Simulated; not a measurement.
# Zr2C: one candidate structure, part 2 of 2

Aim: relax Zr2C from this start, anti-CaCl2 type (Pnnm, No. 58), and see where it ends.

DFT PBE, scalar-relativistic, plane waves, PAW. Earlier steps stand in the parts before.

## 4. Full relaxation

input.yaml

```yaml
crystal:
  lattice:
    - [5.50705352, 0.0, 0.0]
    - [0.0, 5.50705352, 0.0]
    - [0.0, 0.0, 3.3943048876]
  atoms:
    - { symbol: Zr, position: [0.2028535925, 0.7971464075, 0.5] }
    - { symbol: Zr, position: [0.7028535925, 0.7028535925, 0.0] }
    - { symbol: Zr, position: [0.7971464075, 0.2028535925, 0.5] }
    - { symbol: Zr, position: [0.2971464075, 0.2971464075, 0.0] }
    - { symbol: C, position: [0.5, 0.5, 0.5] }
    - { symbol: C, position: [0.0, 0.0, 0.0] }
basis:
  ecutwfc: 420
kpoints:
  mp_grid: { grid: [8, 8, 12] }
hamiltonian:
  xc: pbe
scf:
  occupations: { method: gaussian, width: 0.1 }
output:
  forces: true
  stress: true
  eigenvalues: true
relax:
  adjacent_minimum: "off"
  f_tol: 0.01
  max_steps: 80
  cell: { stress_tol: 0.05 }
```

On the command line:

```
$ dft run input.yaml --threads 1 --pin off --max-ram 2560MiB --backend cpu --events-out ev --progress --plain --runs-dir out
```

Standard output (excerpt; [...] marks lines left out):

```text
Warning: RAYON_NUM_THREADS=1 ignored (pool sized by the plan → 1); use --threads N
[...]
Pseudopotentials: kind: paw
Pseudopotential: Zr, paw, valence charge 12, recommended cutoff 420 eV (normal), Zr.paw
Pseudopotential: C, paw, valence charge 4, recommended cutoff 420 eV (normal), C.paw
Functional definition: PBE
[...]
Crystal: 6 atoms, lattice volume = 102.941 Å³
Basis set: ecut = 420 eV, 2031 PW (Γ), exchange–correlation on 80×80×48 points (8 copies of the dense FFT grid, shifted against one another)
Bands: 34, of which v1, the nominal top of the filled ones, is band 28 counted from 1 (27 counted from 0)
Symmetry: 16 space group operations
Space group: P42/mnm (ITA 136), of the structure as read, at distance tolerance 4.7e-5 Å
k-points: 105 of 768
[...]
SCF iter   1: F=—  HF=-17240.789543 eV  |F-HF|=—  |Δ(HF+E_count)|=         —  Δρ=4.20e-3  dr2=2.33e-2  ethr=1.77e-3  ⟨swp⟩=4.5  Hψ=13764  notcnv=0
[...]
--- Stress (GPa, compression-positive) ---
        0.010006       0.000000       0.000000
        0.000000       0.010006       0.000000
        0.000000       0.000000      -0.026556
  P = ⅓ Tr σ = -0.0022 GPa (-0.022 kbar)
--- Band table (eV; the first three rows and the last of 105) ---
[...]
--- Relaxed structure (3 steps of the walk, 2 accepted, 1 SCFs on fresh bases) ---
  F+E_penalty+E_count = -17240.78368876 eV   max|allowed force component| = 2.633e-3 eV/Å   (the final SCF, on the basis selected at the relaxed cell)
  cell:  # Å, volume = 102.9479 Å³
    - [5.504659349359075, 0.0, 0.0]
    - [0.0, 5.504659349359075, 0.0]
    - [0.0, 0.0, 3.3974791357195704]
  atoms:
    - { symbol: Zr, position: [0.2025814475273787, 0.7974185524726212, 0.5] }
    - { symbol: Zr, position: [0.7025814475273787, 0.7025814475273787, 0.0] }
    - { symbol: Zr, position: [0.7974185524726212, 0.2025814475273787, 0.5] }
    - { symbol: Zr, position: [0.2974185524726213, 0.2974185524726213, 0.0] }
    - { symbol: C, position: [0.5, 0.5, 0.5] }
    - { symbol: C, position: [-6.5625061178238695e-21, 1.968751835347161e-20, 0.0] }
```

It took 1.8 min on 1 thread of Arm Neoverse V1, shared host; peak memory 0.55 GiB.

The steps of the relaxation:

| step | E - E(step 1) (eV/cell) | largest force component (eV/Å) | pressure (GPa) | volume (Å³) |
| --- | --- | --- | --- | --- |
| 1 | 0.0000 | 0.0275 | -0.02 | 102.94 |
| 2 | 0.0019 | 0.0604 | 0.04 | 102.97 |
| 3 | -0.0002 | 0.0026 | 0.00 | 102.95 |
| 4 | -0.0002 | 0.0026 | 0.00 | 102.95 |

Step 1 is the start. Step 4 repeats the geometry before it on a plane-wave basis chosen anew for that cell, so its energy need not be comparable with the rows above. Step 2 was tried and not accepted.

|  | before | after | change |
| --- | --- | --- | --- |
| a (Å) | 5.507 | 5.505 | 0.0 % |
| b (Å) | 5.507 | 5.505 | 0.0 % |
| c (Å) | 3.394 | 3.397 | +0.1 % |
| volume (Å³/atom) | 17.16 | 17.16 | 0.0 % |
| shortest distance (Å) | 2.314 | 2.315 | 0.0 % |
| space group (0.01 Å) | P4_2/mnm | P4_2/mnm | same |

Forces and stress were held to the start's 16 operations: a distortion of lower symmetry was not tested.

## 5. Results

This closing draws on all 2 parts. Changes of volume or cell count from the first structure of part 1.

Formation energies count from the elements, computed with the same settings in runs not shown here.

```
                          quantity                                                                      value
                              cell  a = 5.505 Å, b = 5.505 Å, c = 3.397 Å, α = 90.00°, β = 90.00°, γ = 90.00°
                       space group                                                         P4_2/mnm (No. 136)
                            volume                                                              17.16 Å³/atom
                   gap on the mesh                                                               none (metal)
formation energy from the elements                                                             -0.591 eV/atom
```

**Reading.** The structure ended in another space group than at the start: Pnnm to P4_2/mnm. With -0.59 eV/atom it lies under the elements, which doesn't yet make it stable against other compounds of them.
